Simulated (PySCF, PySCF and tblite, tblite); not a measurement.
# C₆H₇BrO: telling isomers apart by computed NMR, part 4 of 4

PySCF and tblite. Atoms count from 0.

## Step 21: Boltzmann average, isomer D: properties at KT3/pcSseg-1 in dichloromethane

What the job is given:

```
{"job": {"study": "conf", "smiles": "O=C1C=C[C@H](Br)CC1", "search": {"seed": 8502, "n_embed": 60, "ff_keep": 14, "window": 2.5, "nmax": 3, "temps": [250, 298.15, 350], "t_ref": 298.15, "order": 0.002}, "level": {"nmr": {"xc": "KT3", "basis": "pcSseg-1", "solvent": "dichloromethane"}, "sp": {"xc": "B3LYP", "basis": "def2-SVP", "solvent": "dichloromethane"}}, "kind": "conf"}, "charge": 0, "multiplicity": 1}
O     -2.652310    -0.902571    -0.093687
C     -1.533876    -0.444216    -0.100548
C     -1.270109     0.988456     0.129254
C     -0.042674     1.497470     0.230285
C      1.181057     0.662057     0.148460
Br     1.923789     0.895915    -1.697374
C      0.901479    -0.805324     0.411179
C     -0.305199    -1.277902    -0.391144
H     -2.144162     1.618205     0.210173
H      0.107944     2.562331     0.348751
H      1.975418     1.046346     0.790871
H      1.777384    -1.410268     0.168358
H      0.698481    -0.918947     1.480449
H     -0.096183    -1.175658    -1.461702
H     -0.525452    -2.327904    -0.195238
```

The program printed:

```text
conformer  sym    E(xTB)   E(DFT)   G(298.15 K)  weight  dipole/D
    1     C1      0.000    0.000    0.000   0.8942    3.733
    2     C1      0.829    1.424    1.265   0.1057    2.632

mean shielding (ppm) by class
class atoms           250 K   298.15 K      350 K
  0 O  0           -258.877    -258.57   -258.244
  1 C  1             -4.114     -4.067     -4.018
  2 C  2             59.717     59.734     59.752
  3 C  3             38.556     38.379     38.191
  4 C  4            122.496    122.446    122.393
  5 Br 5           2071.749   2069.105   2066.307
  6 C  6            145.849    145.724    145.592
  7 C  7            145.709     145.55    145.381
  8 H  8             25.867     25.867     25.866
  9 H  9             24.431     24.432     24.433
 10 H  10            26.449     26.439     26.429
 11 H  11             29.19      29.19     29.189
 12 H  12            28.976     28.978      28.98
 13 H  13            28.368     28.404     28.442
 14 H  14            29.371     29.356      29.34
```

It took 83 s on 1 thread of Intel Xeon at 2.80GHz, shared host. This counts the runs that the step sums up.

The search (ETKDG and KDG, MMFF94s, GFN2-xTB) embedded 60 structures, kept 2 distinct ones after the force field and 2 after xTB; 2 were carried on (window 2.5 kcal/mol at the search's own energies). Energies: B3LYP/def2-SVP in dichloromethane with D3(BJ).

The conformers at 298 K:

```csv
no.,group,mirror pair,ΔE xTB,ΔE DFT,ΔG,weight (%),μ (D),"A, B, C (GHz)"
1,C1,no,0.00,0.00,0.00,89.4,3.73,"3.15, 0.80, 0.76"
2,C1,no,0.83,1.42,1.26,10.6,2.63,"4.50, 0.65, 0.59"
```

Energies in kcal/mol. ΔG holds xTB vibrations and rotation, symmetry numbers and mirror pairs.

Weights (%) by temperature:

```csv
no.,250 K,298 K,350 K
1,93.0,89.4,85.7
2,7.0,10.6,14.3
```

Other ways of weighting, at the same temperature:

```csv
scheme,1,2,mean μ (D)
DFT free energy,89,11,3.62
"DFT energy, symmetry counted",92,8,3.64
DFT energy alone,92,8,3.64
"xTB energy, symmetry counted",80,20,3.52
xTB free energy,76,24,3.46
lowest conformer only,100,0,3.73
equal weights,50,50,3.18
```

Shifts against references run at the same level (1H TMS 31.74, 13C TMS 185.4 ppm of shielding), by class of atoms, at 298 K:

```csv
atoms,environment,no. 1,no. 2,average
C1,ketone carbonyl carbon,189.6,188.3,189.5
C3,β carbon of a C=C–C=O unit,146.5,151.5,147.0
C2,α carbon of a C=C–C=O unit,125.7,125.3,125.7
C4,allylic sp3 CH bonded to Br,62.8,64.2,63.0
C7,sp3 CH2 α to a carbonyl,39.4,43.9,39.9
C6,sp3 CH2 in a ring,39.3,42.8,39.7
H9,hydrogen on a β carbon of a C=C–C=O unit,7.31,7.29,7.31
H8,hydrogen on an α carbon of a C=C–C=O unit,5.87,5.88,5.88
H10,hydrogen on an allylic sp3 CH bonded to Br,5.27,5.54,5.30
H13,hydrogen on an sp3 CH2 α to a carbonyl,3.45,2.43,3.34
H12,hydrogen on an sp3 CH2 in a ring,2.77,2.71,2.76
H11,hydrogen on an sp3 CH2 in a ring,2.55,2.56,2.55
H14,hydrogen on an sp3 CH2 α to a carbonyl,2.34,2.75,2.39
O0,ketone oxygen,-259.5 (σ),-250.9 (σ),-258.6 (σ)
Br5,bromine bonded to C,2077 (σ),2003 (σ),2069 (σ)
```

Effective distances for nuclear Overhauser effects, ⟨r⁻⁶⟩^(−1/6) over all pairs of two classes (Å): H11···H12 1.77; H13···H14 1.77; H10···H12 2.44; H8···H9 2.45; H9···H10 2.46; H11···H13 2.50; H12···H14 2.51; H11···H14 2.54.

## Step 22: Shieldings, isomer A, conformer 1: X3LYP/def2-SVP

What the job is given:

```
{"job": {"xc": "X3LYP", "basis": "def2-SVP", "kind": "nmr", "pop": false}, "charge": 0, "multiplicity": 1}
O      0.859932     2.609289    -0.100460
C      0.534016     1.450414    -0.120900
C     -0.919818     1.026237    -0.240145
C     -1.198448    -0.288605     0.485560
C     -0.279305    -1.392410    -0.039353
C      1.152681    -0.945470    -0.055703
C      1.505765     0.340621    -0.078897
Br     3.334876     0.875480    -0.071681
H     -1.128635     0.918001    -1.309887
H     -1.550221     1.831490     0.142960
H     -1.028967    -0.154073     1.558658
H     -2.243447    -0.576765     0.343074
H     -0.375022    -2.290084     0.578404
H     -0.572548    -1.669171    -1.059989
H      1.904727    -1.726964    -0.053554
```

The program printed:

```text
coarse grid: 60896 points
cycle   1  E = -2881.3047218692  dE =  1.351e-01  |g| = 8.404e-01  |ddm| = 4.465e+00
cycle   2  E = -2880.7390188933  dE =  5.657e-01  |g| = 1.845e+00  |ddm| = 4.979e+00
cycle   3  E = -2881.4476111350  dE = -7.086e-01  |g| = 1.833e-01  |ddm| = 4.078e+00
cycle   4  E = -2881.4540542587  dE = -6.443e-03  |g| = 9.553e-02  |ddm| = 3.103e-01
cycle   5  E = -2881.4563189251  dE = -2.265e-03  |g| = 2.396e-02  |ddm| = 1.377e-01
cycle   6  E = -2881.4564525965  dE = -1.337e-04  |g| = 1.044e-02  |ddm| = 3.932e-02
cycle   7  E = -2881.4564792768  dE = -2.668e-05  |g| = 2.542e-03  |ddm| = 1.507e-02
cycle   8  E = -2881.4564805614  dE = -1.285e-06  |g| = 9.149e-04  |ddm| = 3.684e-03
final grid: 129136 points
cycle   9  E = -2881.4564713815  dE =  4.659e-07  |g| = 1.782e-03  |ddm| = 4.330e-03
cycle  10  E = -2881.4564690626  dE =  2.319e-06  |g| = 3.789e-03  |ddm| = 6.678e-03
cycle  11  E = -2881.4564720322  dE = -2.970e-06  |g| = 2.707e-04  |ddm| = 4.723e-03
cycle  12  E = -2881.4564720501  dE = -1.789e-08  |g| = 3.193e-05  |ddm| = 3.555e-04
cycle  13  E = -2881.4564720503  dE = -2.110e-10  |g| = 1.029e-05  |ddm| = 4.084e-05
converged SCF energy = -2881.4564720503

GIAO shielding tensors (ppm)
atom      isotropic    diamagn.    paramagn.     s11        s22        s33       span
  0 O     -297.462     385.998    -683.461   -896.794   -342.866    347.274   1244.068
  1 C        7.075     253.057    -245.982    -74.594    -16.189    112.010    186.604
  2 C      151.927     253.632    -101.705    139.863    146.347    169.571     29.707
  3 C      165.635     248.498     -82.863    154.182    167.050    175.673     21.491
  4 C      161.788     250.091     -88.303    152.607    164.211    168.547     15.941
  5 C       45.385     253.946    -208.561    -60.981     48.718    148.418    209.398
  6 C       50.461     260.113    -209.652    -24.796     73.184    102.994    127.790
  7 Br    2115.360    3117.806   -1002.446   1600.146   1858.114   2887.820   1287.675
  8 H       29.631      32.170      -2.539     27.202     28.144     33.548      6.346
  9 H       29.421      30.379      -0.958     25.379     28.591     34.293      8.914
 10 H       29.952      32.372      -2.420     26.458     28.441     34.958      8.501
 11 H       29.974      29.666       0.309     25.250     28.202     36.471     11.221
 12 H       29.528      29.400       0.128     25.306     28.028     35.250      9.944
 13 H       29.352      30.883      -1.531     25.836     27.633     34.588      8.752
 14 H       24.596      30.789      -6.193     20.980     22.262     30.547      9.567
```

Wall time 23 s (1 thread of Intel Xeon at 2.80GHz, shared host); peak memory 0.93 GiB.

This run: HOMO -7.02 eV, LUMO -1.73 eV; dipole 4.41 D.

## Step 23: Single-point energy, isomer A, conformer 1: HSE06/def2-SVP

The job, as its differences from that of step 22:

```diff
@@ -1,2 +1,2 @@
-{"job": {"xc": "X3LYP", "basis": "def2-SVP", "kind": "nmr", "pop": false}, "charge": 0, "multiplicity": 1}
+{"job": {"xc": "HSE06", "basis": "def2-SVP", "kind": "sp"}, "charge": 0, "multiplicity": 1}
 O      0.859932     2.609289    -0.100460
```

The program printed:

```text
coarse grid: 60896 points
cycle   1  E = -2880.9017159231  dE =  1.072e-01  |g| = 7.945e-01  |ddm| = 4.463e+00
cycle   2  E = -2880.3559545878  dE =  5.458e-01  |g| = 1.782e+00  |ddm| = 4.809e+00
cycle   3  E = -2881.0285289119  dE = -6.726e-01  |g| = 1.883e-01  |ddm| = 4.004e+00
cycle   4  E = -2881.0353700794  dE = -6.841e-03  |g| = 9.641e-02  |ddm| = 3.263e-01
cycle   5  E = -2881.0376589421  dE = -2.289e-03  |g| = 2.916e-02  |ddm| = 1.471e-01
cycle   6  E = -2881.0378768334  dE = -2.179e-04  |g| = 1.034e-02  |ddm| = 4.694e-02
cycle   7  E = -2881.0379035037  dE = -2.667e-05  |g| = 2.715e-03  |ddm| = 1.552e-02
cycle   8  E = -2881.0379050436  dE = -1.540e-06  |g| = 8.123e-04  |ddm| = 3.818e-03
final grid: 129136 points
cycle   9  E = -2881.0377871919  dE =  3.538e-07  |g| = 1.756e-03  |ddm| = 5.013e-03
cycle  10  E = -2881.0377848937  dE =  2.298e-06  |g| = 3.697e-03  |ddm| = 7.125e-03
cycle  11  E = -2881.0377877534  dE = -2.860e-06  |g| = 3.510e-04  |ddm| = 4.929e-03
cycle  12  E = -2881.0377877868  dE = -3.332e-08  |g| = 4.257e-05  |ddm| = 4.947e-04
cycle  13  E = -2881.0377877872  dE = -4.129e-10  |g| = 1.520e-05  |ddm| = 6.981e-05
converged SCF energy = -2881.0377877872
```

Wall time 28 s (1 thread of Intel Xeon at 2.80GHz, shared host); peak memory 0.79 GiB.

This run: HOMO -6.87 eV, LUMO -2.07 eV; dipole 4.53 D.

## Step 24: Averages, isomer A: properties at X3LYP/def2-SVP

What the job is given:

```
{"job": {"study": "conf", "smiles": "O=C1CCCC=C1Br", "search": {"seed": 8502, "n_embed": 60, "ff_keep": 14, "window": 2.5, "nmax": 3, "temps": [250, 298.15, 350], "t_ref": 298.15, "order": 0.002}, "level": {"nmr": {"xc": "X3LYP", "basis": "def2-SVP"}, "sp": {"xc": "HSE06", "basis": "def2-SVP"}, "alter": {"geometry": "GFN1-xTB"}, "change": "X3LYP/def2-SVP; energies HSE06/def2-SVP; GFN1-xTB geometries"}, "kind": "conf"}, "charge": 0, "multiplicity": 1}
O      0.859932     2.609289    -0.100460
C      0.534016     1.450414    -0.120900
C     -0.919818     1.026237    -0.240145
C     -1.198448    -0.288605     0.485560
C     -0.279305    -1.392410    -0.039353
C      1.152681    -0.945470    -0.055703
C      1.505765     0.340621    -0.078897
Br     3.334876     0.875480    -0.071681
H     -1.128635     0.918001    -1.309887
H     -1.550221     1.831490     0.142960
H     -1.028967    -0.154073     1.558658
H     -2.243447    -0.576765     0.343074
H     -0.375022    -2.290084     0.578404
H     -0.572548    -1.669171    -1.059989
H      1.904727    -1.726964    -0.053554
```

The program printed:

```text
conformer  sym    E(xTB)   E(DFT)   G(298.15 K)  weight  dipole/D
    1     C1      0.000    0.000    0.000   1.0000    4.528

mean shielding (ppm) by class
class atoms           250 K   298.15 K      350 K
  0 O  0           -297.462   -297.462   -297.462
  1 C  1              7.075      7.075      7.075
  2 C  2            151.927    151.927    151.927
  3 C  3            165.635    165.635    165.635
  4 C  4            161.788    161.788    161.788
  5 C  5             45.385     45.385     45.385
  6 C  6             50.461     50.461     50.461
  7 Br 7            2115.36    2115.36    2115.36
  8 H  8,9           29.526     29.526     29.526
  9 H  10,11         29.963     29.963     29.963
 10 H  12,13          29.44      29.44      29.44
 11 H  14            24.596     24.596     24.596
```

Wall time 51 s (1 thread of Intel Xeon at 2.80GHz, shared host). This counts the runs that the step sums up.

Against the first level, at 298 K (shieldings, ppm; largest changes first):

```csv
atoms,KT3/pcSseg-1 in dichloromethane,X3LYP/def2-SVP,change
O0,-235.3,-297.5,-62.1
Br7,2095,2115,+21
C5,32.3,45.4,+13.1
C4,149.5,161.8,+12.3
C3,154.8,165.6,+10.8
C2,141.6,151.9,+10.3
C1,3.2,7.1,+3.9
H14,23.97,24.60,+0.63
"H12, H13",28.93,29.44,+0.51
C6,51.0,50.5,-0.5
```

Weights: from B3LYP/def2-SVP in dichloromethane energies 1: 100 %; from HSE06/def2-SVP energies 1: 100 % (with a dispersion term where the level has one and the same thermal terms, so they don't follow from the SCF energies alone). Times: 47 s and 51 s.

## Step 25: The test of assignment

What the job is given:

```
{"job": {"study": "set", "relation": "regioisomers", "members": [{"smiles": "[O:1]=[C:2]1[CH2:3][CH2:4][CH2:5][CH:6]=[C:7]1[Br:8]"}, {"smiles": "[O:1]=[C:2]1[CH:3]=[C:4]([Br:5])[CH2:6][CH2:7][CH2:8]1"}, {"smiles": "[O:1]=[C:2]1[CH:3]=[CH:4][CH2:5][C@H:6]([Br:7])[CH2:8]1"}, {"smiles": "[O:1]=[C:2]1[CH:3]=[CH:4][C@H:5]([Br:6])[CH2:7][CH2:8]1"}], "charge": 0, "search": {"seed": 8502, "n_embed": 60, "ff_keep": 14, "window": 2.5, "nmax": 3, "temps": [250, 298.15, 350], "t_ref": 298.15, "order": 0.002}, "level": {"nmr": {"xc": "KT3", "basis": "pcSseg-1", "solvent": "dichloromethane"}, "sp": {"xc": "B3LYP", "basis": "def2-SVP", "solvent": "dichloromethane"}}, "dp4": {"C": [2.5, 10], "H": [0.12, 10]}, "second_levels": [{"nmr": {"xc": "X3LYP", "basis": "def2-SVP"}, "wide": true, "sp": {"xc": "HSE06", "basis": "def2-SVP"}, "alter": {"geometry": "GFN1-xTB"}, "change": "X3LYP/def2-SVP; energies HSE06/def2-SVP; GFN1-xTB geometries"}], "kind": "set"}, "charge": 0, "multiplicity": 1}
O      0.869334     2.610859    -0.067088
C      0.524848     1.456845    -0.107520
C     -0.917056     1.019068    -0.250388
C     -1.189655    -0.284014     0.491827
C     -0.282893    -1.390543    -0.038622
C      1.141864    -0.949802    -0.063067
C      1.487191     0.338025    -0.071748
Br     3.314131     0.873588    -0.062153
H     -1.103749     0.884063    -1.320932
H     -1.562242     1.825381     0.101665
H     -0.996862    -0.138702     1.557271
H     -2.237000    -0.566477     0.374998
H     -0.374959    -2.291399     0.571388
H     -0.579017    -1.660322    -1.059081
H      1.901653    -1.718580    -0.078464
```

The program printed:

```text
isomer  G rel   conformers  SMILES
A     2.556      1   O=C1CCCC=C1Br
B     0.432      1   O=C1C=C(Br)CCC1
C     0.000      2   O=C1C=CC[C@H](Br)C1
D     0.622      2   O=C1C=C[C@H](Br)CC1

signals of isomer A at the second level: probabilities [1.0, 0.0, 0.0, 0.0]
```

The 4 candidates (regioisomers), with energies and dipoles from their ensembles above, at 298 K; shieldings at KT3/pcSseg-1 in dichloromethane:

```csv
isomer,SMILES,conformers,ΔE,ΔG,μ rms (D)
A,O=C1CCCC=C1Br,1,2.38,2.56,5.94
B,O=C1C=C(Br)CCC1,1,0.23,0.43,4.12
C,O=C1C=CC[C@H](Br)C1,2,0.00,0.00,4.62
D,O=C1C=C[C@H](Br)CC1,2,0.07,0.62,3.63
```

Energies in kcal/mol.

The signals of isomer A, computed at a second level (X3LYP/def2-SVP on GFN1-xTB geometries), stand in for a spectrum. The test takes 6 C values, 7 H values (hydrogens on carbon alone). Each candidate's shieldings are matched to them as sorted lists by a straight-line fit, or by a shift alone where signals are few or close (slope 1; a small slope inflates the errors), and the errors are weighed by Student-t tails (C: width 2.5 ppm, H: width 0.12 ppm).

```csv
candidate,C slope,C mean error,C largest,H slope,H mean error,H largest,P(C),P(H),P(all)
A,0.96,2.8,7.4,1.04,0.04,0.07,100.0,100.0,100.0
B,0.98,7.9,19.0,0.77,0.23,0.41,0.0,0.0,0.0
C,0.82,8.1,19.3,0.74,1.17,2.81,0.0,0.0,0.0
D,0.88,8.1,18.1,0.77,1.32,2.68,0.0,0.0,0.0
```

Errors in ppm, probabilities in per cent.

## Step 26: Results

The summary covers parts 1 to 4.

```
                                                       quantity                                                 value
                                           conformers, isomer A  1; the first in weight is no. 1 (C1), 100 % at 298 K
                              root-mean-square dipole, isomer A                                                5.94 D
averaged 13C shifts, isomer A (KT3/pcSseg-1 in dichloromethane)             182.2, 153.1, 134.5, 43.8, 35.9, 30.6 ppm
 averaged 1H shifts, isomer A (KT3/pcSseg-1 in dichloromethane)                            7.78, 2.81, 2.69, 2.14 ppm
                                           conformers, isomer B  1; the first in weight is no. 1 (C1), 100 % at 298 K
                              root-mean-square dipole, isomer B                                                4.12 D
averaged 13C shifts, isomer B (KT3/pcSseg-1 in dichloromethane)             185.3, 168.9, 129.7, 43.4, 41.2, 30.8 ppm
 averaged 1H shifts, isomer B (KT3/pcSseg-1 in dichloromethane)                            6.36, 2.98, 2.39, 2.17 ppm
                                           conformers, isomer C   2; the first in weight is no. 1 (C1), 60 % at 298 K
                              root-mean-square dipole, isomer C                                                4.62 D
averaged 13C shifts, isomer C (KT3/pcSseg-1 in dichloromethane)             185.9, 149.4, 126.1, 64.2, 53.4, 43.3 ppm
 averaged 1H shifts, isomer C (KT3/pcSseg-1 in dichloromethane)          7.38, 6.05, 4.92, 3.18, 3.04, 2.99, 2.93 ppm
                                           conformers, isomer D   2; the first in weight is no. 1 (C1), 89 % at 298 K
                              root-mean-square dipole, isomer D                                                3.63 D
averaged 13C shifts, isomer D (KT3/pcSseg-1 in dichloromethane)             189.5, 147.0, 125.7, 63.0, 39.9, 39.7 ppm
 averaged 1H shifts, isomer D (KT3/pcSseg-1 in dichloromethane)          7.31, 5.88, 5.30, 3.34, 2.76, 2.55, 2.39 ppm
                                          lowest in free energy              B, C, within 0.5 kcal/mol of one another
           signals of A (X3LYP/def2-SVP on GFN1-xTB geometries)                                     best fit A, 100 %
```

What this shows: The search found one conformer for isomer A in the window, so the averages are its own values. Spin-orbit coupling is left out, which matters at and beside the heavy atoms. The search found one conformer for isomer B in the window, so the averages are its own values. At 298 K conformer 1 holds 60 % of the ensemble for isomer C (59 % at 250 K, 61 % at 350 K). Among conformers of isomer C over 5 %, H12 differs by 0.69 ppm, while the average moves by 0.01 ppm from 250 to 350 K. Conformer 1 leads for isomer D with 89 % at 298 K, and its share goes from 93 % at 250 K to 86 % at 350 K. Among conformers of isomer D over 5 %, H13 differs by 1.01 ppm, while the average moves by 0.07 ppm from 250 to 350 K. Going from KT3/pcSseg-1 in dichloromethane to X3LYP/def2-SVP moves O0 of isomer A most, by 62.1 ppm of raw shielding (the geometries differ too). The test names the right isomer, A, with 100 %. The stand-in spectrum is computed, so it shares conformers and some errors with the candidates; a measured one would test harder.
